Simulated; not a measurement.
# 6 H2O + 1 H2CO in a periodic box: molecular dynamics, part 3 of 3

Aim: see how the packed molecules move, order and perhaps react. The start is relaxed first. Runs: 90 steps of 0.5 fs under a Langevin thermostat at 700 K; 140 steps of 0.5 fs at constant energy, with velocities drawn for 700 K. The molecules were packed at random to 1.057 g/cm³.

DFT r2SCAN+D3(BJ), plane waves, PAW, scalar-relativistic, no spin polarisation. The steps go on from the part before.

## Step 11: Frames from the trajectory

Extended XYZ, with forces in eV/Å:

```xyz
22
Lattice="6.008 0.000 0.000 0.000 6.008 0.000 0.000 0.000 6.008" Properties=species:S:1:pos:R:3:forces:R:3 pbc="T T T" time_fs=14.0 T=573 dE=0.3450
O     4.914    1.953    1.466    0.776    0.519    0.360
H     5.793    2.260    1.140   -0.762   -0.171    0.285
H     4.672    1.215    0.910    0.185   -0.053   -0.452
O     1.442    3.398    1.156   -0.985   -2.080   -3.507
H     2.108    3.261    0.426   -0.694    0.689    1.116
H     1.941    3.724    1.843    1.596    1.502    2.732
O     3.607    4.305    5.724    0.026    0.620   -0.217
H     3.951    5.235    5.841   -0.542   -1.486   -0.751
H     3.389    4.203    4.768    0.648    0.681    0.758
O    -0.761    0.668    4.795    1.056   -0.829    0.405
H    -1.404    0.752    4.116   -1.209    0.605   -0.730
H    -0.225   -0.029    4.350    0.170    0.335    0.666
O     3.958    4.810    3.066    0.725   -2.408    1.419
H     4.394    4.197    2.463   -0.304    1.027   -0.556
H     3.594    5.650    2.856   -0.602    1.118   -1.575
O     2.548    1.091    2.762   -0.413   -0.584   -0.018
H     2.838    1.833    2.241    0.527    0.577   -0.212
H     1.788    0.791    2.243   -0.064   -0.150    0.422
O     0.875    4.535    3.661    0.131   -0.497    1.111
C     0.516    3.635    4.403   -2.237   -1.094   -1.208
H     0.097    3.775    5.450    0.899    0.235   -0.853
H     0.246    2.578    3.948    1.072    1.447    0.806
22
Lattice="6.008 0.000 0.000 0.000 6.008 0.000 0.000 0.000 6.008" Properties=species:S:1:pos:R:3:forces:R:3 pbc="T T T" time_fs=28.0 T=538 dE=0.4454
O     4.882    1.885    1.599    0.720   -0.081   -1.244
H     5.732    2.277    1.315   -0.183    0.255    0.599
H     4.713    1.390    0.769   -0.261    0.194    0.467
O     1.505    3.454    1.157    0.148    1.148    2.930
H     2.113    3.456    0.443    1.213    0.197   -1.149
H     1.973    4.057    1.857   -1.554   -1.619   -1.567
O     3.639    4.300    5.634   -0.160   -0.431    0.524
H     4.226    4.969    5.950    0.468    0.675    1.308
H     3.707    4.588    4.729   -0.718   -0.608   -1.414
O    -0.781    0.690    4.702   -1.116    1.639    0.361
H    -1.542    0.959    4.117    1.187   -0.974    0.640
H    -0.581   -0.232    4.595   -0.026   -0.200   -0.939
O     3.850    4.775    3.101    0.820   -0.931   -4.230
H     4.258    4.322    2.266   -0.784    0.785    2.731
H     3.321    5.497    2.661    0.386   -0.057    0.970
O     2.608    0.964    2.788   -2.325    0.545   -0.301
H     2.844    1.763    2.285    0.025   -0.267    0.050
H     1.600    0.945    2.753    1.899   -0.059    0.223
O     0.918    4.551    3.639    0.278    1.451   -1.665
C     0.468    3.726    4.359    1.576   -2.546    1.274
H     0.059    4.027    5.315   -0.774   -0.234    0.521
H     0.734    2.608    4.237   -0.819    1.118   -0.089
22
Lattice="6.008 0.000 0.000 0.000 6.008 0.000 0.000 0.000 6.008" Properties=species:S:1:pos:R:3:forces:R:3 pbc="T T T" time_fs=42.0 T=566 dE=0.3687
O     4.885    1.833    1.686   -0.488    0.050   -0.234
H     5.612    2.439    1.806    0.569    0.124   -0.108
H     4.775    1.809    0.727    0.162   -0.071   -0.045
O     1.586    3.485    1.167    0.948   -0.460   -1.647
H     2.312    3.976    0.679   -0.889   -0.775    0.296
H     1.292    4.043    1.865    0.044    0.878    1.093
O     3.667    4.274    5.578    0.007   -0.047   -0.162
H     4.168    4.876    6.150   -0.144    0.050   -0.965
H     3.766    4.520    4.586   -0.215   -0.072    1.431
O    -0.828    0.744    4.663    1.138   -0.917    0.213
H    -1.553    1.057    4.151   -1.131    0.522   -0.685
H    -0.540   -0.019    4.112    0.068    0.663    0.486
O     3.762    4.712    3.042   -2.468    3.468    3.149
H     4.189    4.252    2.428    2.482   -2.902   -3.799
H     3.303    5.550    2.684    0.457   -1.056    0.731
O     2.598    0.869    2.821    2.390   -0.594   -1.633
H     2.852    1.550    2.184   -0.438    0.428    0.387
H     1.874    1.058    3.345   -2.299    0.759    1.127
O     0.936    4.595    3.586   -0.536   -0.145    0.986
C     0.541    3.767    4.396   -0.701    1.448   -1.591
H    -0.302    3.959    5.045    0.079    0.394    0.887
H     0.774    2.748    4.286    0.965   -1.745    0.083
22
Lattice="6.008 0.000 0.000 0.000 6.008 0.000 0.000 0.000 6.008" Properties=species:S:1:pos:R:3:forces:R:3 pbc="T T T" time_fs=56.0 T=482 dE=0.5984
O     4.898    1.840    1.733    1.115    0.964    0.807
H     5.721    2.200    2.172   -1.293   -0.553   -1.338
H     4.975    2.036    0.787    0.304    0.028    0.278
O     1.646    3.500    1.166   -1.868    0.224    2.366
H     2.262    4.121    0.798    0.863    0.257   -0.770
H     1.265    4.010    1.973    1.016   -0.979   -1.543
O     3.683    4.229    5.585   -0.352   -0.226    0.269
H     4.044    5.087    5.842    0.076   -0.069   -0.589
H     3.536    4.254    4.606    0.437    0.490    0.436
O    -0.885    0.792    4.619   -1.005    1.275   -0.691
H    -1.606    1.245    4.106    0.444   -0.648    0.859
H    -0.320    0.598    3.871    0.412   -0.819   -0.017
O     3.738    4.617    2.980    1.903   -4.569   -0.893
H     3.951    3.842    2.296   -0.961    3.196    1.801
H     3.436    5.477    2.726   -0.441    0.641   -1.139
O     2.563    0.834    2.851   -1.855    1.497    1.996
H     2.609    1.673    2.370    0.130    0.035   -0.302
H     1.956    1.061    3.636    1.350   -0.874   -1.782
O     0.897    4.653    3.572   -1.005   -1.155    0.471
C     0.597    3.776    4.373    0.080    3.037    1.266
H    -0.051    3.975    5.265    0.007   -0.006   -0.824
H     1.124    2.865    4.465    0.644   -1.747   -0.659
22
Lattice="6.008 0.000 0.000 0.000 6.008 0.000 0.000 0.000 6.008" Properties=species:S:1:pos:R:3:forces:R:3 pbc="T T T" time_fs=70.0 T=599 dE=0.2742
O     4.930    1.899    1.771   -1.733    0.132   -1.051
H     5.778    1.869    2.127    2.151    0.001    1.340
H     5.170    2.093    0.866   -0.401    0.059   -0.586
O     1.664    3.491    1.199    0.188   -1.606   -1.261
H     2.383    3.693    0.553   -0.262    0.245    0.551
H     1.718    4.102    1.910   -0.330    1.147    0.989
O     3.696    4.218    5.618   -0.309   -0.032   -1.810
H     4.018    5.072    5.303    0.528    0.891    1.060
H     3.458    4.003    4.683    0.076   -0.836    0.543
O    -0.938    0.892    4.573    0.223   -0.440   -0.374
H    -1.738    1.014    4.043   -0.108    0.211   -0.152
H    -0.354    0.444    3.930   -0.340   -0.113    0.522
O     3.796    4.438    2.911   -0.425    2.890    1.035
H     3.570    3.914    2.200    0.150   -2.891   -2.065
H     3.314    5.229    2.558    0.798    0.098    1.187
O     2.498    0.888    2.888    0.375    0.461   -0.336
H     2.318    1.779    2.548    0.247   -0.109   -0.397
H     1.910    0.789    3.621   -0.686   -0.329    0.658
O     0.797    4.686    3.574    0.453    1.470   -0.247
C     0.737    3.852    4.433   -1.028   -1.625   -1.148
H     0.099    3.989    5.318    0.552   -0.181    0.294
H     1.112    2.827    4.088   -0.120    0.559    1.248
```

On run 2: The temperature starts at 700 K and averages 542 K in the second half, where it ranges from 395 to 672 K. The total energy strays from its start by at most 0.53 meV/atom, 0.8 % of the mean kinetic energy, so a step of 0.5 fs is short enough over this time. Over the second half H atoms stand 0.7 Å (root mean square) from where they began, and the farthest move is 1.5 Å.

## Step 12: Results

The summary covers parts 1 to 3.

| quantity | value |
| --- | --- |
| relaxation of the start | 13 moves, 2.886 eV lower |
| run 1: length | 90 steps of 0.5 fs |
| run 1: temperature, first and last step | 668 and 519 K |
| run 1: temperature, second half | mean 464 K, from 338 to 590 K |
| run 1: potential energy, second half | +55 meV/atom from this run's first step |
| run 1: mean square displacement, second half | H 0.150, O 0.055, C 0.008 Å² |
| run 2: length | 140 steps of 0.5 fs |
| run 2: temperature, first and last step | 700 and 599 K |
| run 2: temperature, second half | mean 542 K, from 395 to 672 K |
| run 2: potential energy, second half | +20 meV/atom from this run's first step |
| run 2: largest change of the total energy | 0.53 meV/atom |
| run 2: mean square displacement, second half | H 0.512, O 0.108, C 0.083 Å² |

In words: Mean temperatures of the second halves: 464 K, 542 K. In the last run: over the second half H atoms stand 0.7 Å (root mean square) from where they began, and the farthest move is 1.5 Å. 70 fs on 22 atoms is far too short and small for converged averages. The nuclei move classically, without zero-point motion, which matters most for hydrogen. Accuracy level and mesh were kept low to afford the steps.

Wall time of the runs with 22 atoms in the input: r2SCAN-D3(BJ) relaxation, 2.8 min; r2SCAN-D3(BJ) dynamics run (2 runs), 15 to 18 min each. They ran on one thread of Arm Neoverse V1. Launch command: `dft run input.yaml --threads 1 --pin off --max-ram 3072MiB --backend cpu --events-out ev --progress --plain --runs-dir out`. Each time covers all that its run computed. The hosts were shared with other jobs. The program was a development build.
